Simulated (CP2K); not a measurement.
# AlBSiNH5 (SMILES B1[NH][AlH][SiH2]1) at GFN2-xTB

Aim: the vertical ionisation energy of AlBSiNH5 at GFN2-xTB, from 2 runs. 

The results are computed with CP2K 2026.2.

1 further run of the same task is left out (it didn't finish).

### 1 The system as given

AlBSiNH5 has 9 atoms, charge 0, and is taken as a singlet. As SMILES, `B1[NH][AlH][SiH2]1`. The shape comes from GFN2-xTB, which is rough for such elements, and wasn't checked as a minimum.

Bond lengths: B1–N2 1.406 Å, N2–Al3 1.869 Å, B1–Si4 1.997 Å, Al3–Si4 2.415 Å, B1–H5 1.174 Å, N2–H6 1.014 Å, Al3–H7 1.584 Å, Si4–H8 1.486 Å, Si4–H9 1.486 Å. Some angles: B1–N2–Al3 102.9°, N2–B1–Si4 107.2°, N2–Al3–Si4 79.2°, B1–Si4–Al3 70.8°, B1–N2–H6 119.7°, Al3–N2–H6 137.4°, N2–B1–H5 121.4°, Si4–B1–H5 131.4°, N2–Al3–H7 125.3°, Si4–Al3–H7 155.6°.

### 2 Energy and gradient at GFN2-xTB

Input file calc.inp:

```
&GLOBAL
 PROJECT_NAME calc
 RUN_TYPE ENERGY_FORCE
 PRINT_LEVEL MEDIUM
&END

&FORCE_EVAL
 METHOD Quickstep
 &DFT
  CHARGE 0
  MULTIPLICITY 1
  &QS
   METHOD XTB
   EPS_DEFAULT 1.0E-10
   &XTB
    GFN_TYPE TBLITE
    &TBLITE
     METHOD GFN2
    &END
    CHECK_ATOMIC_CHARGES F
   &END
  &END
  &POISSON
   PERIODIC NONE
   POISSON_SOLVER ANALYTIC
  &END
  &SCF
   SCF_GUESS ATOMIC
   EPS_SCF 1.0E-07
   MAX_SCF 150
   ADDED_MOS 8
   &DIAGONALIZATION
    ALGORITHM STANDARD
   &END
   &MIXING
    METHOD DIRECT_P_MIXING
    ALPHA 0.4
   &END
   &SMEAR ON
    METHOD FERMI_DIRAC
    ELECTRONIC_TEMPERATURE [K] 300
   &END
  &END
  &PRINT
   &MOMENTS
    PERIODIC F
    REFERENCE COM
    MAX_MOMENT 1
   &END
   &MO ON
    ENERGIES T
    OCCUPATION_NUMBERS T
    NDIGITS 6
    &EACH
     QS_SCF 0
    &END
    ADD_LAST NUMERIC
   &END
   &HIRSHFELD OFF
   &END
  &END
 &END
 &SUBSYS
  &CELL
   ABC [angstrom] 19.9 19.3 20.6
   PERIODIC NONE
  &END
  &COORD
   B     -0.803570     0.810470    -0.048800
   N     -0.004210     0.657130    -1.195460
   Al     1.151750    -0.730570    -0.714460
   Si    -0.177940    -0.530790     1.291510
   H     -1.656210     1.616660    -0.001630
   H     -0.162600     1.251270    -2.001670
   H      2.288000    -1.336030    -1.637050
   H     -1.065780    -1.638630     1.730860
   H      0.430560    -0.099520     2.576700
  &END
  &TOPOLOGY
   &CENTER_COORDINATES
   &END
  &END
 &END
 &PRINT
  &FORCES ON
  &END
 &END
&END
```

Launch:

```
$ OMP_NUM_THREADS=1 cp2k.psmp -i calc.inp > calc.out 2>&1
```

The log of the run:

```text
CP2K| version string:                                       CP2K version 2026.2
[...]
 GLOBAL| Method name                                                        CP2K
[...]
 GLOBAL| Run type                                                   ENERGY_FORCE
[...]
                             - Atoms:                                          9
[...]
                             - Spherical basis functions:                     31
[...]
 Number of electrons:                                                         20
[...]
  *** SCF run converged in    19 steps ***
[...]
  Fermi energy:                                                -0.25717485101140
[...]
 TB_DIPOLE| Moment [Debye]         -0.16714752      -0.33452698       0.92522089
 TB_DIPOLE| Derivative [a.u.]       0.00000000       0.00000000       0.00000000
[...]
 ENERGY| Total FORCE_EVAL ( QS ) energy [hartree]             -9.498332369975170
 FORCES| Atomic forces [hartree/bohr]
 FORCES|   Atom     x               y               z               |f|
 FORCES|      1 -8.27960841E-06 -1.52804028E-05  1.50123501E-04   1.51126134E-04
 FORCES|      2  6.83216343E-05  1.01949401E-04 -2.86454453E-04   3.11637096E-04
 FORCES|      3 -1.05701615E-04  6.23394440E-05  4.24921473E-05   1.29863852E-04
 FORCES|      4 -6.86872166E-05 -2.16391069E-05  2.05555560E-06   7.20445000E-05
 FORCES|      5 -1.69965745E-05  6.78128393E-07 -2.68834604E-05   3.18129509E-05
 FORCES|      6  1.00851859E-05 -1.25230741E-04  1.96713220E-04   2.33410669E-04
 FORCES|      7  1.01518519E-04 -3.88852551E-05 -7.14005828E-05   1.30061970E-04
 FORCES|      8 -2.03020346E-05  1.76772970E-06 -7.86819008E-06   2.18450427E-05
 FORCES|      9  4.00417098E-05  3.43008019E-05  1.22226166E-06   5.27387662E-05
 FORCES| Sum    -4.84638371E-17  5.44879354E-17 -2.91514859E-17
 FORCES| Total atomic force                                       7.85333544E-17
[...]
```

Wall time 0.47 s (1 thread of Arm Neoverse N1, shared host); peak memory 0.14 GiB.

### 3 The doublet cation

Input file qs.inp:

```
&GLOBAL
  PROJECT_NAME qs
  RUN_TYPE ENERGY_FORCE
  PRINT_LEVEL MEDIUM
&END GLOBAL

&FORCE_EVAL
  METHOD QS
  &DFT
    CHARGE 1
    MULTIPLICITY 2
    UNRESTRICTED_KOHN_SHAM T
    ! Quickstep
    &QS
      METHOD XTB
      EPS_DEFAULT 1.0E-10
      &XTB
        GFN_TYPE TBLITE
        &TBLITE
          METHOD GFN2
        &END TBLITE
        CHECK_ATOMIC_CHARGES F
      &END XTB
    &END QS
    ! cluster boundary conditions
    &POISSON
      PERIODIC NONE
      POISSON_SOLVER ANALYTIC
    &END POISSON
    &SCF
      SCF_GUESS ATOMIC
      EPS_SCF 1.0E-07
      MAX_SCF 150
      ADDED_MOS 2
      &DIAGONALIZATION
        ALGORITHM STANDARD
      &END DIAGONALIZATION
      &MIXING
        METHOD DIRECT_P_MIXING
        ALPHA 0.4
      &END MIXING
      &SMEAR ON
        METHOD FERMI_DIRAC
        ELECTRONIC_TEMPERATURE [K] 300
      &END SMEAR
    &END SCF
    ! extra output
    &PRINT
      &MOMENTS
        PERIODIC F
        REFERENCE COM
        MAX_MOMENT 1
      &END MOMENTS
      &MO ON
        ENERGIES T
        OCCUPATION_NUMBERS T
        NDIGITS 6
        &EACH
          QS_SCF 0
        &END EACH
        ADD_LAST NUMERIC
      &END MO
      &HIRSHFELD OFF
      &END HIRSHFELD
    &END PRINT
  &END DFT
  ! structure
  &SUBSYS
    &CELL
      ABC 19.9 19.3 20.6
      PERIODIC NONE
    &END CELL
    &COORD
      B     -0.803570     0.810470    -0.048800
      N     -0.004210     0.657130    -1.195460
      Al     1.151750    -0.730570    -0.714460
      Si    -0.177940    -0.530790     1.291510
      H     -1.656210     1.616660    -0.001630
      H     -0.162600     1.251270    -2.001670
      H      2.288000    -1.336030    -1.637050
      H     -1.065780    -1.638630     1.730860
      H      0.430560    -0.099520     2.576700
    &END COORD
    &TOPOLOGY
      &CENTER_COORDINATES
      &END CENTER_COORDINATES
    &END TOPOLOGY
  &END SUBSYS
  ! extra output
  &PRINT
    &FORCES ON
    &END FORCES
  &END PRINT
&END FORCE_EVAL
```

Launch:

```
$ OMP_NUM_THREADS=1 cp2k.psmp qs.inp > qs.out
```

The log of the run:

```text
CP2K| version string:                                       CP2K version 2026.2
[...]
 GLOBAL| Method name                                                        CP2K
[...]
 GLOBAL| Run type                                                   ENERGY_FORCE
[...]
                             - Atoms:                                          9
[...]
                             - Spherical basis functions:                     31
[...]
 Number of electrons:                                                         10
[...]
  *** SCF run converged in    23 steps ***
[...]
  Fermi energy:                                                -0.53953936106449
[...]
 TB_DIPOLE| Moment [Debye]          0.01043276      -0.86663617       1.57500873
 TB_DIPOLE| Derivative [a.u.]       0.00000000       0.00000000       0.00000000
[...]
 ENERGY| Total FORCE_EVAL ( QS ) energy [hartree]             -9.069531662692878
 FORCES| Atomic forces [hartree/bohr]
 FORCES|   Atom     x               y               z               |f|
 FORCES|      1  4.64148599E-03  8.76632685E-03 -2.41593014E-02   2.61163497E-02
 FORCES|      2  6.20364401E-04 -4.33379599E-03  6.86590949E-03   8.14293269E-03
 FORCES|      3  9.12819551E-03  6.48905384E-03 -2.82997856E-02   3.04353353E-02
 FORCES|      4 -1.35535575E-02 -4.32489994E-03  3.19368603E-02   3.49623615E-02
 FORCES|      5  1.62228035E-03 -5.23406025E-03  6.62452282E-03   8.59717877E-03
 FORCES|      6  3.10371225E-04 -2.36656163E-04 -1.49427438E-04   4.17929415E-04
 FORCES|      7 -5.28002988E-03  8.80459782E-04  7.88858712E-03   9.53329595E-03
 FORCES|      8  9.74304674E-04 -1.29355878E-03 -5.12034466E-04   1.69845318E-03
 FORCES|      9  1.53658527E-03 -7.12869364E-04 -1.95330824E-04   1.70511911E-03
 FORCES| Sum     1.99493200E-17 -6.99310401E-17 -4.28205648E-16
 FORCES| Total atomic force                                       4.34336739E-16
[...]
```

Wall time 0.51 s (1 thread of Arm Neoverse N1, shared host); peak memory 0.14 GiB.

### 4 Results

Level: GFN2-xTB.

| quantity | value |
| --- | --- |
| singlet AlBSiNH5: total energy | -9.49833 Eh |
| singlet AlBSiNH5: dipole moment (from atomic charges alone) | 1.00 D |
| singlet AlBSiNH5: HOMO energy | -8.80 eV |
| singlet AlBSiNH5: LUMO energy | -6.09 eV |
| singlet AlBSiNH5: HOMO–LUMO gap | 2.71 eV |
| singlet AlBSiNH5: largest force on an atom | 0.016 eV/Å |
| doublet cation: total energy | -9.06953 Eh |
| doublet cation: HOMO energy (highest over α and β) | -14.82 eV |
| doublet cation: LUMO energy (lowest over α and β) | -14.55 eV |
| doublet cation: largest force on an atom | 1.798 eV/Å |
| vertical ionisation energy (to the doublet cation) | 11.668 eV |

What this shows: Removing an electron at fixed nuclei costs 11.67 eV (1126 kJ/mol). No empirical shift is applied, and without it xTB methods put this difference several eV too high. The dipole (singlet AlBSiNH5) comes from point charges on the atoms alone, without atomic dipoles, so it is partial.
